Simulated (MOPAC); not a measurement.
**C2H4GeO2 (SMILES O=[CH][GeH2][CH]=O) at PM3**

Aim: the electrostatic solvation energy at fixed shape (COSMO, dmf) of C2H4GeO2 at PM3, from 2 runs. 

The results are computed with MOPAC 23.2.5.

4 further runs of the same task are left out: 1 that didn't finish, 3 set aside as unsound or not needed.

### 1 Starting point

The species is C2H4GeO2 (9 atoms), meant as a singlet with charge 0. As SMILES, `O=[CH][GeH2][CH]=O`. The shape comes from GFN2-xTB, which is rough for such elements, and wasn't checked as a minimum. This is one conformer, not always the lowest.

Bond lengths: O1–C2 1.195 Å, C2–Ge3 2.010 Å, Ge3–C4 2.010 Å, C4–O5 1.195 Å, C2–H6 1.109 Å, Ge3–H7 1.498 Å, Ge3–H8 1.510 Å, C4–H9 1.109 Å. Some angles: O1–C2–Ge3 123.4°, C2–Ge3–C4 112.0°, Ge3–C4–O5 123.4°, O1–C2–H6 120.6°, Ge3–C2–H6 116.0°, C2–Ge3–H7 110.8°, C2–Ge3–H8 106.5°, C4–Ge3–H7 110.9°, C4–Ge3–H8 106.5°, Ge3–C4–H9 116.0°.

### 2 The charge distribution at PM3

mol.xyz

```xyz
9
C2H4GeO2 properties
O      2.051900     1.668370    -0.085940
C      1.303710     0.980010     0.541890
Ge     0.310000    -0.578790    -0.246450
C     -1.673820    -0.261170    -0.290750
O     -2.298210    -0.142870    -1.302310
H      1.119010     1.180450     1.617060
H      0.828670    -0.904960    -1.612960
H      0.536490    -1.745430     0.684640
H     -2.177740    -0.195610     0.694810
```

calc.mop

```
MULLIK 1SCF ESP SUPER PRECISE CHARGE=0 BONDS PM3 AUX(PRECISION=9) THREADS=1
C2H4GeO2 properties

O   2.05190 1  1.66837 1 -0.08594 1
C   1.30371 1  0.98001 1  0.54189 1
Ge  0.31000 1 -0.57879 1 -0.24645 1
C  -1.67382 1 -0.26117 1 -0.29075 1
O  -2.29821 1 -0.14287 1 -1.30231 1
H   1.11901 1  1.18045 1  1.61706 1
H   0.82867 1 -0.90496 1 -1.61296 1
H   0.53649 1 -1.74543 1  0.68464 1
H  -2.17774 1 -0.19561 1  0.69481 1
```

Command:

```bash
$ obabel mol.xyz -omop -xk "MULLIK 1SCF ESP SUPER PRECISE CHARGE=0 BONDS PM3 AUX(PRECISION=9) THREADS=1" -O calc.mop
$ mopac calc.mop
```

calc.out:

```text
MOPAC v23.2.5
PM3 CALCULATION RESULTS
[...]
           Empirical Formula: C2 H4 O2 Ge  =     9 atoms
      MOLECULAR POINT GROUP   :   Cs
[...]
     SCF FIELD WAS ACHIEVED
[...]
          FINAL HEAT OF FORMATION =        -44.29082 KCAL/MOL =    -185.31280 KJ/MOL
          COSMO AREA              =        126.79 SQUARE ANGSTROMS
          COSMO VOLUME            =        114.76 CUBIC ANGSTROMS
          IONIZATION POTENTIAL    =          9.843071 EV
          HOMO LUMO ENERGIES (EV) =         -9.843 -0.836
          NO. OF FILLED LEVELS    =         14
          MOLECULAR WEIGHT        =        132.6424         POINT GROUP:  Cs
[...]
                             CARTESIAN COORDINATES
   1    O        2.051900000     1.668370000    -0.085940000
   2    C        1.303710000     0.980010000     0.541890000
   3   Ge        0.310000000    -0.578790000    -0.246450000
   4    C       -1.673820000    -0.261170000    -0.290750000
   5    O       -2.298210000    -0.142870000    -1.302310000
   6    H        1.119010000     1.180450000     1.617060000
   7    H        0.828670000    -0.904960000    -1.612960000
   8    H        0.536490000    -1.745430000     0.684640000
   9    H       -2.177740000    -0.195610000     0.694810000
           Empirical Formula: C2 H4 O2 Ge  =     9 atoms
      MOLECULAR POINT GROUP   :   Cs
[...]
              NET ATOMIC CHARGES AND DIPOLE CONTRIBUTIONS
  ATOM NO.   TYPE          CHARGE      No. of ELECS.   s-Pop       p-Pop
    1          O          -0.247859        6.2479     1.85240     4.39546
    2          C           0.183632        3.8164     1.25983     2.55654
    3         Ge           0.250688        3.7493     0.69991     3.04940
    4          C           0.183694        3.8163     1.25970     2.55660
    5          O          -0.247777        6.2478     1.85226     4.39551
    6          H           0.030891        0.9691     0.96911
    7          H          -0.083232        1.0832     1.08323
    8          H          -0.100848        1.1008     1.10085
    9          H           0.030811        0.9692     0.96919
 DIPOLE           X         Y         Z       TOTAL
 POINT-CHG.    -0.409    -0.526     2.233     2.330
 HYBRID        -0.014    -0.235     0.401     0.465
 SUM           -0.423    -0.761     2.634     2.774
[...]
 *     Error and normal termination messages reported in this calculation     *
 *                                                                            *
[...]
 * JOB ENDED NORMALLY                                                         *
[...]
```

It took 0.04 s on 1 thread of Arm Neoverse N1, shared host.

Atomic charges (e):

| atom | program's own | Mulliken |
| --- | --- | --- |
| O1 | -0.248 | -0.263 |
| C2 | +0.184 | +0.031 |
| Ge3 | +0.251 | +0.512 |
| C4 | +0.184 | +0.031 |
| O5 | -0.248 | -0.263 |
| H6 | +0.031 | +0.111 |
| H7 | -0.083 | -0.120 |
| H8 | -0.101 | -0.151 |
| H9 | +0.031 | +0.111 |

### 3 Energy and one-electron properties at PM3 (COSMO dmf)

Edit mol.xyz of step 2 so:

```diff
@@ -1,3 +1,3 @@
 9
-C2H4GeO2 properties
+C2H4GeO2
 O      2.051900     1.668370    -0.085940
```

job.mop

```
PM3 SINGLET EPS=37.2 SUPER PRECISE 1SCF MULLIK BONDS ESP AUX(PRECISION=6) THREADS=1
C2H4GeO2

O   2.05190 1  1.66837 1 -0.08594 1
C   1.30371 1  0.98001 1  0.54189 1
Ge  0.31000 1 -0.57879 1 -0.24645 1
C  -1.67382 1 -0.26117 1 -0.29075 1
O  -2.29821 1 -0.14287 1 -1.30231 1
H   1.11901 1  1.18045 1  1.61706 1
H   0.82867 1 -0.90496 1 -1.61296 1
H   0.53649 1 -1.74543 1  0.68464 1
H  -2.17774 1 -0.19561 1  0.69481 1
```

Command:

```bash
$ obabel mol.xyz -omop -xk "PM3 SINGLET EPS=37.2 SUPER PRECISE 1SCF MULLIK BONDS ESP AUX(PRECISION=6) THREADS=1" -O job.mop
$ mopac job.mop
```

job.out:

```text
MOPAC v23.2.5
PM3 CALCULATION RESULTS
[...]
           Empirical Formula: C2 H4 O2 Ge  =     9 atoms
      MOLECULAR POINT GROUP   :   Cs
[...]
     SCF FIELD WAS ACHIEVED
[...]
          FINAL HEAT OF FORMATION =        -50.47820 KCAL/MOL =    -211.20077 KJ/MOL
          VAN DER WAALS AREA      =        126.79 SQUARE ANGSTROMS
          DIELECTRIC ENERGY       =         -0.33655 EV
          COSMO AREA              =        126.79 SQUARE ANGSTROMS
          COSMO VOLUME            =        114.76 CUBIC ANGSTROMS
          IONIZATION POTENTIAL    =          9.699533 EV
          HOMO LUMO ENERGIES (EV) =         -9.700 -0.584
          NO. OF FILLED LEVELS    =         14
          MOLECULAR WEIGHT        =        132.6424         POINT GROUP:  Cs
[...]
                             CARTESIAN COORDINATES
   1    O        2.051900000     1.668370000    -0.085940000
   2    C        1.303710000     0.980010000     0.541890000
   3   Ge        0.310000000    -0.578790000    -0.246450000
   4    C       -1.673820000    -0.261170000    -0.290750000
   5    O       -2.298210000    -0.142870000    -1.302310000
   6    H        1.119010000     1.180450000     1.617060000
   7    H        0.828670000    -0.904960000    -1.612960000
   8    H        0.536490000    -1.745430000     0.684640000
   9    H       -2.177740000    -0.195610000     0.694810000
           Empirical Formula: C2 H4 O2 Ge  =     9 atoms
      MOLECULAR POINT GROUP   :   Cs
[...]
              NET ATOMIC CHARGES AND DIPOLE CONTRIBUTIONS
  ATOM NO.   TYPE          CHARGE      No. of ELECS.   s-Pop       p-Pop
    1          O          -0.328349        6.3283     1.85168     4.47667
    2          C           0.237237        3.7628     1.25974     2.50302
    3         Ge           0.276687        3.7233     0.70160     3.02171
    4          C           0.236680        3.7633     1.25976     2.50356
    5          O          -0.327983        6.3280     1.85154     4.47645
    6          H           0.056023        0.9440     0.94398
    7          H          -0.108339        1.1083     1.10834
    8          H          -0.098877        1.0989     1.09888
    9          H           0.056922        0.9431     0.94308
 DIPOLE           X         Y         Z       TOTAL
 POINT-CHG.    -0.601    -0.792     3.286     3.433
 HYBRID         0.025    -0.244     0.281     0.373
 SUM           -0.577    -1.035     3.567     3.758
[...]
 *     Error and normal termination messages reported in this calculation     *
 *                                                                            *
[...]
 * JOB ENDED NORMALLY                                                         *
[...]
```

Run time: 0.04 s. Hardware: 1 thread of Arm Neoverse N1, shared host.

Atomic charges (e):

| atom | program's own | Mulliken |
| --- | --- | --- |
| O1 | -0.328 | -0.348 |
| C2 | +0.237 | +0.084 |
| Ge3 | +0.277 | +0.547 |
| C4 | +0.237 | +0.083 |
| O5 | -0.328 | -0.347 |
| H6 | +0.056 | +0.142 |
| H7 | -0.108 | -0.158 |
| H8 | -0.099 | -0.148 |
| H9 | +0.057 | +0.143 |

### 4 What came out

At PM3:

| quantity | value |
| --- | --- |
| gas phase: dipole moment | 2.77 D |
| gas phase: HOMO energy | -9.84 eV |
| gas phase: LUMO energy | -0.84 eV |
| gas phase: HOMO–LUMO gap | 9.01 eV |
| gas phase: heat of formation | -44.3 kcal/mol |
| COSMO, dmf: dipole moment | 3.76 D |
| COSMO, dmf: HOMO energy | -9.70 eV |
| COSMO, dmf: LUMO energy | -0.58 eV |
| COSMO, dmf: HOMO–LUMO gap | 9.12 eV |
| COSMO, dmf: heat of formation | -50.5 kcal/mol |
| energy change from gas to solvent at fixed shape | -0.268 eV |

**Reading.** The solvent model (COSMO, dmf) lowers the energy by 0.27 eV (−6.2 kcal/mol) at the same shape. It holds the electrostatic part alone, without cavity or dispersion terms. Mulliken charges (gas phase) run from -0.26 on O1 to +0.51 on Ge3. Mulliken charges (COSMO, dmf) run from -0.35 on O1 to +0.55 on Ge3.
